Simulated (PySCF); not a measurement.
# C6H11P: the cost of one run

Computed with PySCF 2.14.0 and routines of our own; the level stands in each step. Atoms count from 0.

## 1. The starting structure

18 atoms, charge 0, multiplicity 1; geometry from: GFN2-xTB.

## 2. Vibronic structure: TDDFT CAM-B3LYP/def2-SV(P)

What the job is given:

```
{"job": {"kind": "vib", "xc": "CAM-B3LYP", "basis": "def2-SV(P)", "tda": false}, "charge": 0, "multiplicity": 1}
C      2.884478     0.933764    -0.349162
C      2.011065     0.170720    -0.652091
C      0.932432    -0.717983    -0.980081
P     -0.686250    -0.348592    -0.026988
C     -2.200054    -1.120463    -0.083985
C     -0.901961     1.414848    -0.430076
C     -0.065752    -0.385582     1.685752
H      3.659882     1.592855    -0.095499
H      1.204477    -1.754082    -0.748758
H      0.691790    -0.654271    -2.047350
H     -2.138595    -2.155476     0.244071
H     -2.661804    -1.040647    -1.065347
H     -1.686728     1.810322     0.211757
H     -1.215903     1.507497    -1.468858
H      0.029491     1.958273    -0.281369
H      0.150586    -1.416080     1.964671
H      0.837721     0.214736     1.779592
H     -0.853635    -0.003520     2.332063
```

With the program's defaults for keys left out, this is: TDDFT CAM-B3LYP/def2-SV(P) vertical-gradient vibronic structure (displaced harmonic oscillators, Condon), gas phase.

Launch:

```bash
$ OMP_NUM_THREADS=1 python excited_run.py task.json out
```

The driver reads the jobs from task.json and runs them one after another.

**Question.** How long does this first job take on 1 thread of Arm Neoverse V1, shared host, and how much memory does it need?

About 43 s, with a peak of 0.76 GiB.
